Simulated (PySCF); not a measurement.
# C₂H₆OSi₂: core binding energies at several levels of theory, part 3 of 3

PySCF 2.14.0. Atoms count from 0. The steps go on from the part before.

## Step 10: Core holes by ΔSCF: SCAN, non-relativistic

What the job is given:

```
{"job": {"kind": "xps", "x2c": false}, "charge": 0, "multiplicity": 1}
C     -1.328378     1.119779     0.143466
C     -0.057795     1.395201    -0.217951
Si     0.966656    -0.144654    -0.560029
O     -0.195473    -1.313391    -0.251847
Si    -1.699749    -0.723574     0.196941
H     -2.039536     1.923046     0.375409
H      0.299385     2.430563    -0.289825
H      1.452536    -0.229180    -1.968529
H      2.133840    -0.293493     0.357907
H     -2.750635    -1.143369    -0.775873
H     -2.083790    -1.210166     1.554366
```

With the program's defaults for keys left out, this is: delta-SCF UKS SCAN, pcX-2 on the ionised atom, pcseg-1 elsewhere, non-relativistic.

Output:

```text
ground state, core basis on atom 0 (C), 139 functions
  cycle   1  E = -733.85085360  |g| = 7.76e-01
  cycle   2  E = -733.49223025  |g| = 1.53e+00
  cycle   3  E = -733.96840379  |g| = 1.81e-01
  cycle   4  E = -733.97511847  |g| = 6.87e-02
  cycle   5  E = -733.97644739  |g| = 1.20e-02
  cycle   6  E = -733.97649732  |g| = 2.69e-03
  cycle   7  E = -733.97649629  |g| = 1.29e-03
  cycle   8  E = -733.97649737  |g| = 8.54e-04
  cycle   9  E = -733.97649971  |g| = 5.42e-05
  E(ground) = -734.04686807 Eh
hole in C 1s of atom 0
  cycle   1  E = -722.72295377  |g| = 1.51e+00
  cycle   2  E = -720.93836917  |g| = 2.21e+00
  cycle   3  E = -723.11507398  |g| = 5.88e-01
  cycle   4  E = -723.21730946  |g| = 4.67e-01
  cycle   5  E = -723.30158825  |g| = 1.56e-01
  cycle   6  E = -723.31324881  |g| = 1.88e-02
  cycle   7  E = -723.31340207  |g| = 1.40e-02
  cycle   8  E = -723.31351093  |g| = 6.54e-03
  cycle   9  E = -723.31355666  |g| = 3.23e-03
  cycle  10  E = -723.31358470  |g| = 1.47e-03
  cycle  11  E = -723.31358973  |g| = 6.26e-04
  cycle  12  E = -723.31359223  |g| = 2.94e-04
  E(ion) = -723.38301848 Eh   <S^2> = 0.8038   hole on atom = 1.000   binding energy = 290.178 eV
ground state, core basis on atom 2 (Si), 150 functions
  cycle   1  E = -734.01792194  |g| = 3.49e-02
  cycle   2  E = -734.01795491  |g| = 2.66e-02
  cycle   3  E = -734.01808345  |g| = 9.74e-03
  cycle   4  E = -734.01809593  |g| = 6.47e-03
  cycle   5  E = -734.01810515  |g| = 8.78e-04
  cycle   6  E = -734.01810551  |g| = 5.40e-04
  cycle   7  E = -734.01810446  |g| = 7.25e-05
  E(ground) = -734.04822309 Eh
hole in Si 1s of atom 2
  cycle   1  E = -665.23818525  |g| = 4.32e+00
  cycle   2  E = -665.19174954  |g| = 2.20e+00
  cycle   3  E = -665.72935508  |g| = 9.67e-01
  cycle   4  E = -666.13324689  |g| = 5.30e-01
  cycle   5  E = -666.26402747  |g| = 1.98e-01
  cycle   6  E = -666.28508262  |g| = 4.31e-02
  cycle   7  E = -666.28585522  |g| = 2.27e-02
  cycle   8  E = -666.28615876  |g| = 4.13e-03
  cycle   9  E = -666.28616659  |g| = 1.41e-03
  cycle  10  E = -666.28616735  |g| = 7.54e-04
  cycle  11  E = -666.28616780  |g| = 2.87e-04
  E(ion) = -666.32304287 Eh   <S^2> = 0.7522   hole on atom = 1.000   binding energy = 1842.896 eV
hole in Si 2p of atom 2
  cycle   1  E = -729.73044070  |g| = 1.23e+00
  cycle   2  E = -729.51744322  |g| = 1.17e+00
  cycle   3  E = -729.94202515  |g| = 4.39e-01
  cycle   4  E = -730.02949115  |g| = 2.05e-01
  cycle   5  E = -730.04922426  |g| = 6.15e-02
  cycle   6  E = -730.05105155  |g| = 2.54e-02
  cycle   7  E = -730.05140419  |g| = 6.69e-03
  cycle   8  E = -730.05141119  |g| = 4.74e-03
  cycle   9  E = -730.05142269  |g| = 7.01e-04
  cycle  10  E = -730.05142296  |g| = 2.20e-04
  E(ion) = -730.09212902 Eh   <S^2> = 0.7514   hole on atom = 1.003   binding energy = 107.651 eV
  2p3/2 = 107.395 eV   2p1/2 = 108.014 eV
ground state, core basis on atom 3 (O), 139 functions
  cycle   1  E = -734.00672275  |g| = 7.42e-02
  cycle   2  E = -734.00511698  |g| = 1.10e-01
  cycle   3  E = -734.00725082  |g| = 2.40e-02
  cycle   4  E = -734.00733959  |g| = 5.28e-03
  cycle   5  E = -734.00734750  |g| = 9.65e-04
  cycle   6  E = -734.00734866  |g| = 5.14e-04
  cycle   7  E = -734.00734940  |g| = 1.10e-04
  E(ground) = -734.07550828 Eh
hole in O 1s of atom 3
  cycle   1  E = -713.42389961  |g| = 2.23e+00
  cycle   2  E = -712.97250576  |g| = 2.20e+00
  cycle   3  E = -714.21172834  |g| = 3.82e-01
  cycle   4  E = -714.25001127  |g| = 1.15e-01
  cycle   5  E = -714.25608387  |g| = 5.12e-02
  cycle   6  E = -714.25765256  |g| = 8.55e-03
  cycle   7  E = -714.25768839  |g| = 3.69e-03
  cycle   8  E = -714.25769158  |g| = 2.58e-03
  cycle   9  E = -714.25769415  |g| = 7.35e-04
  cycle  10  E = -714.25769540  |g| = 1.15e-04
  E(ion) = -714.32645724 Eh   <S^2> = 0.7621   hole on atom = 1.000   binding energy = 537.399 eV
```

It took 22 s on 1 thread of Arm Neoverse V2, shared host; peak memory 0.55 GiB.

The holes in one table. −ε is the ground-state orbital energy:

```csv
hole,stands for,environment,ΔSCF (eV; 2p as the shell's mean),−ε (eV),⟨S²⟩
C1s on C0,"C0, C1",alkene CH,290.18,273.9,0.804
Si1s on Si2,"Si2, Si4","silicon bonded to C, O, 2 H, in a 5-membered ring",1842.90,1789.8,0.752
Si2p on Si2,"Si2, Si4","silicon bonded to C, O, 2 H, in a 5-membered ring",107.60,96.7,0.751
O1s on O3,O3,"oxygen bonded to 2 Si, in a 5-membered ring",537.40,516.1,0.762
```

Each hole run stands for the others of its class of like atoms.

With the spin-orbit splitting: Si2 2p3/2 107.39, 2p1/2 108.01 eV. The table gives each 2p level as the mean over the whole 2p shell (two parts 2p3/2, one part 2p1/2), which differs a little from the single hole in the log.

## Step 11: Outcome

What follows sums up all 3 parts.

```
                                           quantity                 value
                                        point group                   C2v
               rotational constants (main isotopes)  5.28, 3.32, 2.14 GHz
                   C1s binding energies, SCAN/pcX-2          C0 290.28 eV
                  Si1s binding energies, SCAN/pcX-2        Si2 1847.24 eV
                  Si2p binding energies, SCAN/pcX-2         Si2 107.56 eV
                   O1s binding energies, SCAN/pcX-2          O3 537.78 eV
                  C1s binding energies, B3LYP/pcX-2          C0 290.36 eV
                 Si1s binding energies, B3LYP/pcX-2        Si2 1845.92 eV
                 Si2p binding energies, B3LYP/pcX-2         Si2 107.54 eV
                  O1s binding energies, B3LYP/pcX-2          O3 537.48 eV
                   C1s binding energies, PBE0/pcX-2          C0 289.89 eV
                  Si1s binding energies, PBE0/pcX-2        Si2 1845.07 eV
                  Si2p binding energies, PBE0/pcX-2         Si2 107.20 eV
                   O1s binding energies, PBE0/pcX-2          O3 537.01 eV
                    C1s binding energies, PBE/pcX-2          C0 289.50 eV
                   Si1s binding energies, PBE/pcX-2        Si2 1843.87 eV
                   Si2p binding energies, PBE/pcX-2         Si2 106.83 eV
                    O1s binding energies, PBE/pcX-2          O3 536.75 eV
                    Si1s binding energies, HF/pcX-2        Si2 1848.26 eV
                    Si2p binding energies, HF/pcX-2         Si2 107.08 eV
                     O1s binding energies, HF/pcX-2          O3 536.99 eV
                   C1s binding energies, SCAN/pcX-1          C0 290.30 eV
                  Si1s binding energies, SCAN/pcX-1        Si2 1847.39 eV
                  Si2p binding energies, SCAN/pcX-1         Si2 107.81 eV
                   O1s binding energies, SCAN/pcX-1          O3 537.93 eV
               C1s binding energies, SCAN/def2-TZVP          C0 290.72 eV
              Si1s binding energies, SCAN/def2-TZVP        Si2 1851.09 eV
              Si2p binding energies, SCAN/def2-TZVP         Si2 107.81 eV
               O1s binding energies, SCAN/def2-TZVP          O3 538.52 eV
 C1s binding energies, SCAN/pcX-2, non-relativistic          C0 290.18 eV
Si1s binding energies, SCAN/pcX-2, non-relativistic        Si2 1842.90 eV
Si2p binding energies, SCAN/pcX-2, non-relativistic         Si2 107.60 eV
 O1s binding energies, SCAN/pcX-2, non-relativistic          O3 537.40 eV
```

**Reading.** Single values in the summary come from the first sound run of each kind (SCAN/pcX-2), which need not be the best level. The start of the PBE0/def2-SVP relaxation was shaken at random by about 0.01 Å, so part of the energy gained, and of the first lengths quoted, undoes that. Relaxing lowered the energy by 0.265 eV in 5 steps; the close pair that moved most is Si2–O3, from 1.601 to 1.677 Å. No frequency check was run at this level, so the end point may be a saddle.
